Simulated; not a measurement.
# BaC4: what a guessed cell relaxes into, part 2 of 3

The task: take a trial cell of BaC4 to zero force and stress.

DFT PBE, scalar-relativistic, plane waves, PAW. The steps go on from the part before.

### Step 5. Relaxation on the finer mesh

The end of the coarse run is made exact in the group found at a tolerance of 0.06 Å and reduced to its primitive cell.

Contents of input.yaml:

```yaml
crystal:
  lattice:
    - [3.2997195631, 0.0, 0.0]
    - [-1.6498597816, 2.857640967, 0.0]
    - [0.0, 0.0, 7.8614678114]
  atoms:
    - { symbol: Ba, position: [0.0, 0.0, 0.7025685382] }
    - { symbol: C, position: [0.5, 0.0, 0.0069775765] }
    - { symbol: C, position: [0.0, 0.5, 0.0069775765] }
    - { symbol: C, position: [0.5, 0.5, 0.0069775765] }
    - { symbol: C, position: [0.0, 0.0, 0.3802125923], spin: 0.88 }
basis:
  ecutwfc: 420
kpoints:
  mp_grid: { grid: [12, 12, 6] }
hamiltonian:
  xc: pbe
scf:
  occupations: { method: gaussian, width: 0.1 }
output:
  forces: true
  stress: true
  eigenvalues: true
  populations: true
magnetization:
  spin_polarized: true
relax:
  adjacent_minimum: "off"
  f_tol: 0.01
  max_steps: 80
  cell: { stress_tol: 0.05 }
```

Started as:

```
> dft run input.yaml --threads 1 --pin off --max-ram 2048MiB --backend cpu --events-out ev --progress --plain --runs-dir out
```

Standard output:

```text
Warning: RAYON_NUM_THREADS=1 ignored (pool sized by the plan → 1); use --threads N
Engine: dft, x86_64-unknown-linux-gnu
Pseudopotentials: kind: paw
Pseudopotential: Ba, paw, valence charge 10, recommended cutoff 420 eV (normal), Ba.paw
Pseudopotential: C, paw, valence charge 4, recommended cutoff 420 eV (normal), C.paw
Functional definition: PBE
  parameter kappa = 0.804
  parameter beta = 0.06672455060314922
  exchange = pbe_x(kappa = kappa, mu = beta*pi^2/3)
  correlation = pbe_c(beta = beta)
Crystal: 5 atoms, lattice volume = 74.129 Å³
Basis set: ecut = 420 eV, 1467 PW (Γ), exchange–correlation on 48×48×108 points (8 copies of the dense FFT grid, shifted against one another)
Bands: 19, of which v1, the nominal top of the filled ones, is band 13 counted from 1 (12 counted from 0)
Symmetry: 12 space group operations
Space group: P6mm (ITA 183), of the structure as read, at distance tolerance 4.2e-5 Å
Magnetic group: BNS 183.185 (UNI 1415), of the structure as read, at distance tolerance 4.2e-5 Å
k-points: 76 of 864 (time reversal used)
Non-local potential: Ba, projectors of the file, l = 0: 3, l = 1: 2, l = 2: 2, l = 3: 2
Non-local potential: C, projectors of the file, l = 0: 2, l = 1: 2, l = 2: 1
PAW form: soft (Blöchl's): semilocal exchange-correlation on the pseudo side does not see the compensation charge
PAW one-centre angular grid: Ba, 194 points (default); XC on 64 Gauss nodes
PAW one-centre angular grid: C, 110 points (default); XC on 64 Gauss nodes
Initial density: superposition of atomic densities (chi_scale 0.1, normalization cell, long waves kept (reshape's long-wave potential 0.62 eV rms))
Starting moments: Σ|m| = 0.88 μB on 1 of 5 sites
Initial wavefunctions: pseudopotential atomic-orbital guess
Functional: x = pbe(κ = 0.804, μ = 0.2195149727645171), c = pbe(β = 0.06672455060314922)
SCF iter   1: F=—  HF=-6949.628171 eV  |F-HF|=—  |Δ(HF+E_count)|=         —  Δρ=7.34e-2 (↑7.34e-2 ↓6.34e-2)  dr2=1.12e2  dr2_m=9.81e-2  M=0.363 μB ∫|m|=0.444 μB  β_m=0.30  ethr=3.10e-3  ⟨swp⟩=14.6  Hψ=27472  notcnv=0
preconditioner: auto → Kerker (q_TF=auto, 2.291 Å⁻¹)  [metal: Δε(μ)=0.002 eV  Ē_g=10.492 eV  σ=0.100 eV  W_gap=0.01  n_scr=10 (ndim 8)  ℏωp=21.1 eV  f_vac=0.000  D(μ)=3.14/eV (n_scr^D=36)]
spin=Collinear: Kerker preconditioning applied to the charge; magnetization (m = ρ↑ − ρ↓) channel mixes plain (no charge-response kernel on spin).
SCF iter   2: F=—  HF=-6942.897750 eV  |F-HF|=—  |Δ(HF+E_count)|=    6.73e0  Δρ=3.67e-2 (↑3.61e-2 ↓3.67e-2)  dr2=3.90e1  dr2_m=4.49e-2  M=0.778 μB ∫|m|=0.847 μB  β_m=1.00  ethr=3.10e-3  ⟨swp⟩=4.1  Hψ=7549  notcnv=0  defer=165
SCF iter   3: F=—  HF=-6939.721066 eV  |F-HF|=—  |Δ(HF+E_count)|=    3.18e0  Δρ=2.42e-2 (↑2.42e-2 ↓1.64e-2)  dr2=2.97e0  dr2_m=6.96e-2  M=1.096 μB ∫|m|=1.142 μB  β_m=1.00  ethr=3.10e-3  ⟨swp⟩=5.2  Hψ=8287  notcnv=0  defer=168
SCF iter   4: F=—  HF=-6939.416353 eV  |F-HF|=—  |Δ(HF+E_count)|=   3.05e-1  Δρ=1.55e-2 (↑1.55e-2 ↓1.18e-2)  dr2=1.68e0  dr2_m=1.35e-2  M=1.157 μB ∫|m|=1.223 μB  β_m=1.00  ethr=3.10e-3  ⟨swp⟩=2.7  Hψ=5556  notcnv=0  defer=172
SCF iter   5: F=—  HF=-6938.958497 eV  |F-HF|=—  |Δ(HF+E_count)|=   4.58e-1  Δρ=7.76e-3 (↑7.76e-3 ↓7.71e-3)  dr2=2.15e-1  dr2_m=1.55e-3  M=1.139 μB ∫|m|=1.232 μB  β_m=0.30  ethr=3.10e-3  ⟨swp⟩=3.5  Hψ=5352  notcnv=0  defer=168
Mixer restart at iter 5: flushing history
spin-set hold released at iteration 5 (site moments contracting): the magnetisation degrees of freedom join the quasi-Newton model from the next iteration; the mixer history was flushed
SCF iter   6: F=—  HF=-6938.965229 eV  |F-HF|=—  |Δ(HF+E_count)|=   6.73e-3  Δρ=5.84e-3 (↑5.61e-3 ↓5.84e-3)  dr2=1.18e-1  dr2_m=9.67e-4  M=1.159 μB ∫|m|=1.253 μB  β_m=0.65  ethr=8.28e-4  ⟨swp⟩=1.7  Hψ=4125  notcnv=0  defer=165
SCF iter   7: F=—  HF=-6938.986841 eV  |F-HF|=—  |Δ(HF+E_count)|=   2.16e-2  Δρ=2.87e-3 (↑2.87e-3 ↓2.37e-3)  dr2=8.82e-2  dr2_m=4.10e-4  M=1.159 μB ∫|m|=1.258 μB  β_m=0.63  ethr=4.54e-4  ⟨swp⟩=2.4  Hψ=3898  notcnv=0  defer=164
SCF iter   8: F=—  HF=-6938.987409 eV  |F-HF|=—  |Δ(HF+E_count)|=   5.68e-4  Δρ=1.11e-3 (↑1.04e-3 ↓1.11e-3)  dr2=2.19e-2  dr2_m=5.09e-5  M=1.177 μB ∫|m|=1.281 μB  β_m=0.81  ethr=3.39e-4  ⟨swp⟩=1.2  Hψ=2785  notcnv=0  defer=163
SCF iter   9: F=—  HF=-6938.987993 eV  |F-HF|=—  |Δ(HF+E_count)|=   5.84e-4  Δρ=5.90e-4 (↑5.89e-4 ↓5.90e-4)  dr2=2.73e-3  dr2_m=7.11e-6  M=1.180 μB ∫|m|=1.287 μB  β_m=0.79  ethr=8.42e-5  ⟨swp⟩=2.2  Hψ=3514  notcnv=0  defer=163
SCF iter  10: F=—  HF=-6938.987945 eV  |F-HF|=—  |Δ(HF+E_count)|=   4.80e-5  Δρ=1.76e-4 (↑1.76e-4 ↓1.70e-4)  dr2=1.37e-4  dr2_m=5.74e-7  M=1.180 μB ∫|m|=1.291 μB  β_m=0.89  ethr=1.05e-5  ⟨swp⟩=2.1  Hψ=3733  notcnv=0  defer=163
SCF iter  11: F=—  HF=-6938.987952 eV  |F-HF|=—  |Δ(HF+E_count)|=   6.61e-6  Δρ=5.69e-5 (↑5.22e-5 ↓5.69e-5)  dr2=3.25e-5  dr2_m=1.00e-7  M=1.179 μB ∫|m|=1.290 μB  β_m=0.95  ethr=5.28e-7  ⟨swp⟩=2.3  Hψ=3954  notcnv=0  defer=163
SCF iter  12: F=—  HF=-6938.987919 eV  |F-HF|=—  |Δ(HF+E_count)|=   3.22e-5  Δρ=1.48e-5 (↑1.23e-5 ↓1.48e-5)  dr2=1.72e-6  dr2_m=9.65e-9  M=1.178 μB ∫|m|=1.290 μB  β_m=0.97  ethr=1.25e-7  ⟨swp⟩=2.1  Hψ=3762  notcnv=0  defer=164
iter 13 did not close the SCF: its close was put off until two iterations running show no level that it waits for move by more than its bar (scf_convergence_deferred on its scf_iter line)
SCF iter  13: F=-6938.987920 eV  HF=-6938.987920 eV  |F-HF|=3.44e-8  |Δ(HF+E_count)|=   4.23e-7  Δρ=3.02e-6 (↑3.02e-6 ↓2.17e-6)  dr2=5.85e-8  dr2_m=9.35e-10  M=1.178 μB ∫|m|=1.290 μB  β_m=0.99  ethr=3.85e-10  ⟨swp⟩=12.1  Hψ=20745  notcnv=0
iter 14 did not close the SCF: its close was put off until two iterations running show no level that it waits for move by more than its bar (scf_convergence_deferred on its scf_iter line)
SCF iter  14: F=-6938.987920 eV  HF=-6938.987920 eV  |F-HF|=5.71e-10  |Δ(HF+E_count)|=   7.49e-9  Δρ=6.97e-7 (↑6.07e-7 ↓6.97e-7)  dr2=1.15e-9  dr2_m=1.26e-10  M=1.178 μB ∫|m|=1.290 μB  β_m=0.99  ethr=2.25e-10  ⟨swp⟩=2.2  Hψ=8491  notcnv=0
SCF iter  15: F=-6938.987920 eV  HF=-6938.987920 eV  |F-HF|=9.19e-11  |Δ(HF+E_count)|=   1.32e-9  Δρ=2.56e-7 (↑2.16e-7 ↓2.56e-7)  dr2=9.87e-11  dr2_m=2.63e-11  M=1.178 μB ∫|m|=1.290 μB  ethr=4.43e-12  ⟨swp⟩=1.0  Hψ=7771  notcnv=0
SCF 1 converged in 15 iterations: F = -6938.987920 eV  dr2 = 9.87e-11
relax step   1: F+E_penalty+E_count = -6938.98791973 eV  Δ(F+E_penalty+E_count) = +0.000e0 eV  max|allowed force component| = 3.591e-1 eV/Å  Δτ_max = 0.0000 Å  P = -0.496 GPa  Ω = 74.129 Å³  (15 SCF iters, dr2 threshold 1.00e-7 eV, accepted)
[... from here on, the SCF cycles and remarks between the steps are left out ...]
relax step   2: F+E_penalty+E_count = -6938.96032579 eV  Δ(F+E_penalty+E_count) = +2.759e-2 eV  max|allowed force component| = 6.058e-1 eV/Å  Δτ_max = 0.1416 Å  P = +4.084 GPa  Ω = 73.895 Å³  energy of the carried Pulay correction = +3.946e-4 eV  (11 SCF iters, dr2 threshold 5.00e-7 eV, rejected (line search))
relax step   3: F+E_penalty+E_count = -6939.00131569 eV  Δ(F+E_penalty+E_count) = -1.340e-2 eV  max|allowed force component| = 1.476e-1 eV/Å  Δτ_max = 0.0430 Å  P = +0.401 GPa  Ω = 74.113 Å³  energy of the carried Pulay correction = +2.659e-5 eV  (12 SCF iters, accepted)
relax step   4: F+E_penalty+E_count = -6939.00601556 eV  Δ(F+E_penalty+E_count) = -4.700e-3 eV  max|allowed force component| = 1.003e-1 eV/Å  Δτ_max = 0.0609 Å  P = +0.717 GPa  Ω = 75.233 Å³  energy of the carried Pulay correction = -1.842e-3 eV  (11 SCF iters, dr2 threshold 5.00e-7 eV, accepted)
relax step   5: F+E_penalty+E_count = -6939.00733120 eV  Δ(F+E_penalty+E_count) = -1.316e-3 eV  max|allowed force component| = 2.064e-2 eV/Å  Δτ_max = 0.0153 Å  P = +0.069 GPa  Ω = 75.396 Å³  energy of the carried Pulay correction = -2.113e-3 eV  (8 SCF iters, dr2 threshold 5.00e-7 eV, accepted)
relax step   6: F+E_penalty+E_count = -6939.00702672 eV  Δ(F+E_penalty+E_count) = +3.045e-4 eV  max|allowed force component| = 4.993e-3 eV/Å  Δτ_max = 0.0068 Å  P = -0.034 GPa  Ω = 75.694 Å³  energy of the carried Pulay correction = -2.604e-3 eV  (7 SCF iters, dr2 threshold 4.50e-8 eV, accepted)
relax step   7: F+E_penalty+E_count = -6939.00704091 eV  Δ(F+E_penalty+E_count) = -1.420e-5 eV  max|allowed force component| = 8.112e-4 eV/Å  Δτ_max = 0.0016 Å  P = +0.004 GPa  Ω = 75.694 Å³  energy of the carried Pulay correction = -2.604e-3 eV  (6 SCF iters, dr2 threshold 1.01e-8 eV, accepted)
relax step   8: F+E_penalty+E_count = -6939.00997536 eV  Δ(F+E_penalty+E_count) = -2.934e-3 eV  max|allowed force component| = 7.951e-4 eV/Å  Δτ_max = 0.0000 Å  P = +0.058 GPa  Ω = 75.694 Å³  stress off target by 6.33e-2 GPa  SCF on the basis re-selected at this cell (its energy is not comparable with the rows above)  (7 SCF iters)
relax step   9: F+E_penalty+E_count = -6939.00972492 eV  Δ(F+E_penalty+E_count) = +2.504e-4 eV  max|allowed force component| = 5.802e-4 eV/Å  Δτ_max = 0.0049 Å  P = +0.004 GPa  Ω = 75.866 Å³  energy of the carried Pulay correction = -2.845e-4 eV  (7 SCF iters, dr2 threshold 1.00e-8 eV, accepted)
relax step  10: F+E_penalty+E_count = -6939.00999324 eV  Δ(F+E_penalty+E_count) = -2.683e-4 eV  max|allowed force component| = 5.303e-4 eV/Å  Δτ_max = 0.0000 Å  P = +0.007 GPa  Ω = 75.866 Å³  stress off target by 1.47e-2 GPa  SCF on the basis re-selected at this cell (its energy is not comparable with the rows above)  (6 SCF iters)
basis re-selected at this cell: Δ(F+E_penalty+E_count) = -2.683e-4 eV, ΔP = +0.003 GPa vs the last step (what re-selecting the basis moved, of the pressure what is left beyond the Pulay correction that the steps carried, after the strain that the cell walked since its last selection, with what the two solves' SCF thresholds leave and, on support functions, any second-order correction that the steps lacked; it is no measure of the basis error at this ecutwfc). This SCF's stress stands 1.47e-2 GPa from its target on what of the cell is left free (relax.cell.stress_tol is 5.00e-2 GPa) and its largest allowed force component is 5.30e-4 eV/Å (relax.f_tol is 1.00e-2 eV/Å): within both
SCF converged after 6 iterations
Magnetization: 1.3681 μB (13.6840 up, 12.3160 down)
Absolute magnetization: 1.3728 μB (∫|ρ↑−ρ↓|, with the PAW one-centre terms)
Spin contamination: 0.0362 ħ² per cell (⟨S²⟩ above its minimum at these occupations)
Per-site moments (μB) at R_I (Å): [(0.06226323626818386, 1.071222896526545), (0.001948691249019623, 0.6881665767612972), (0.0019486912490196166, 0.6881665767612971), (0.0019486912490196402, 0.6881665767612971), (0.9616747708077084, 1.071222896526545)]
Free energy (F): -6939.009993 eV
Harris-Foulkes:  -6939.009993 eV  (|F-HF|=3.00e-11)
Internal energy: -6938.999536 eV  (E = F + TS)
E sigma→0 (E₀):  -6939.004765 eV
Entropy (-TS):   -0.010457 eV (-2.091 meV/atom)
Fermi energy:    7.951579 eV
--- Per-component energies (eV) ---
  E_band       = -49.409345
  E_kinetic    = 503.743392
  E_local      = -1120.035554  (includes V_loc(G=0)·N_el)
  E_nonlocal   = 167.984620
  E_hartree    = 411.507441
  E_xc         = -355.150981
  E_vxc        = -367.157260  (∫ρ·V_xc dr)
  E_paw        = -5618.646416  (= ΣΔE_a)
  E_vpaw       = -56.959384  (= ΣTr[D̂ρ^β])
  E_aug_tail   = 0.000015  (compensation charges beyond the density's cutoff)
  E_ewald      = -928.402053
  E_smearing   = -0.010457  (= −TS)
  E_closure    = -0.000000  (closes the sum)
  Σ components = -6939.009993   (vs F -6939.009993, Δ=0.00e0)
--- Forces (eV/Å), atoms counted from 1 ---
  atom   1  Ba     0.00000000    -0.00000000     0.00053223
  atom   2  C      0.00000000    -0.00000000    -0.00026478
  atom   3  C      0.00000000    -0.00000000    -0.00026478
  atom   4  C     -0.00000000     0.00000000    -0.00026478
  atom   5  C     -0.00000000     0.00000000     0.00027186
  max |Σ_I F_I| component: 9.76e-6 eV/Å
--- Stress (GPa, compression-positive) ---
        0.002767       0.000000       0.000000
       -0.000000       0.002767       0.000000
        0.000000       0.000000       0.014662
  P = ⅓ Tr σ = 0.0067 GPa (0.067 kbar)
--- Band table (eV; the first three rows and the last of 152) ---
  k-point 0 ↑: bands = ["-20.5850", "-10.7018", "-5.7795", "-3.9118", "-3.9118", "-2.6742", "-1.2583", "1.5818", "2.9810", "2.9810", "5.1240", "5.1240", "6.6352", "8.0518", "9.2059", "9.2059", "10.1200", "10.1200", "12.4345"]
  k-point 1 ↑: bands = ["-20.5850", "-10.7029", "-5.7659", "-3.9117", "-3.9117", "-2.6742", "-1.3388", "1.7099", "2.9807", "2.9807", "5.1240", "5.1240", "6.5835", "7.9825", "9.2093", "9.2093", "10.1184", "10.1184", "12.4373"]
  k-point 2 ↑: bands = ["-20.5850", "-10.7051", "-5.7380", "-3.9117", "-3.9117", "-2.6741", "-1.4868", "1.9616", "2.9799", "2.9799", "5.1241", "5.1241", "6.4619", "7.8595", "9.2157", "9.2157", "10.1158", "10.1158", "12.4438"]
  k-point 75 ↓: bands = ["-19.6784", "-7.7091", "-7.7091", "-6.0375", "-6.0375", "-5.4837", "-1.6589", "1.3140", "4.5506", "4.5506", "6.2734", "6.2734", "7.6340", "7.6340", "9.7352", "10.0334", "11.4908", "11.4908", "12.6707"]
--- Relaxed structure (8 steps of the walk, 7 accepted, 2 SCFs on fresh bases) ---
  F+E_penalty+E_count = -6939.00999324 eV   max|allowed force component| = 5.303e-4 eV/Å   (the final SCF, on the basis selected at the relaxed cell)
  cell:  # Å, volume = 75.8664 Å³
    - [3.3365652206608347, 2.918990066242479e-11, 7.402997919096498e-19]
    - [-1.6682826103556965, 2.8895502424613198, -3.7014989596043415e-19]
    - [1.763738667362837e-18, -1.3966461479543722e-33, 7.869002379400679]
  atoms:
    - { symbol: Ba, position: [5.493083428509135e-19, -5.548503252859513e-30, 0.7150288986800298] }
    - { symbol: C, position: [0.5, 6.538450771770248e-33, 0.0012243302092892188] }
    - { symbol: C, position: [-6.471920639708744e-22, 0.5, 0.0012243302092892188] }
    - { symbol: C, position: [0.5, 0.49999999999999994, 0.001224330209289218] }
    - { symbol: C, position: [2.1157803544331659e-19, -2.1377312524002025e-30, 0.38501197069210247] }
--- Löwdin populations: 5 sites ---
  site symbol       q [e]    m [muB]
     0     Ba      8.1708     0.0316
     1      C      4.1683     0.0010
     2      C      4.1683     0.0010
     3      C      4.1683     0.0010
     4      C      4.5070     1.2612
  spilling = 0.031433 (of n_electrons = 26.000000)
```

Run time: 2.4 min. Hardware: 1 thread of Intel Xeon 6975P-C (Granite Rapids), shared host; peak memory 0.58 GiB.

Step by step:

```csv
step,energy from step 1 (eV/cell),largest force component (eV/Å),pressure (GPa),volume (Å³)
1,0.0000,0.3591,-0.50,74.13
2,0.0276,0.6058,4.08,73.89
3,-0.0134,0.1476,0.40,74.11
4,-0.0181,0.1003,0.72,75.23
5,-0.0194,0.0206,0.07,75.40
6,-0.0191,0.0050,-0.03,75.69
7,-0.0191,0.0008,0.00,75.69
8,-0.0221,0.0008,0.06,75.69
9,-0.0218,0.0006,0.00,75.87
10,-0.0221,0.0005,0.01,75.87
```

Step 1 is the start. Steps 8, 10 each repeat the geometry before them on a plane-wave basis chosen anew, so the energy can jump there without any move. Step 2 was tried and not accepted.

|  | before | after | change |
| --- | --- | --- | --- |
| a (Å) | 3.300 | 3.337 | +1.1 % |
| b (Å) | 3.300 | 3.337 | +1.1 % |
| c (Å) | 7.861 | 7.869 | +0.1 % |
| volume (Å³/atom) | 14.83 | 15.17 | +2.3 % |
| shortest distance (Å) | 1.650 | 1.668 | +1.1 % |
| space group (0.01 Å) | P6mm | P6mm | same |

Forces and stress were held to the start's 12 operations: a distortion of lower symmetry was not tested.

Per atom:

```tsv
atom	moment in the atom's sphere (μB)	Löwdin electrons
Ba1	0.06	8.17
C2	0.00	4.17
C3	0.00	4.17
C4	0.00	4.17
C5	0.96	4.51
```

The Löwdin counts miss 0.82 of the 26 electrons, which the atomic orbitals do not span, so they are no charges.

[end of part 2 of 3]
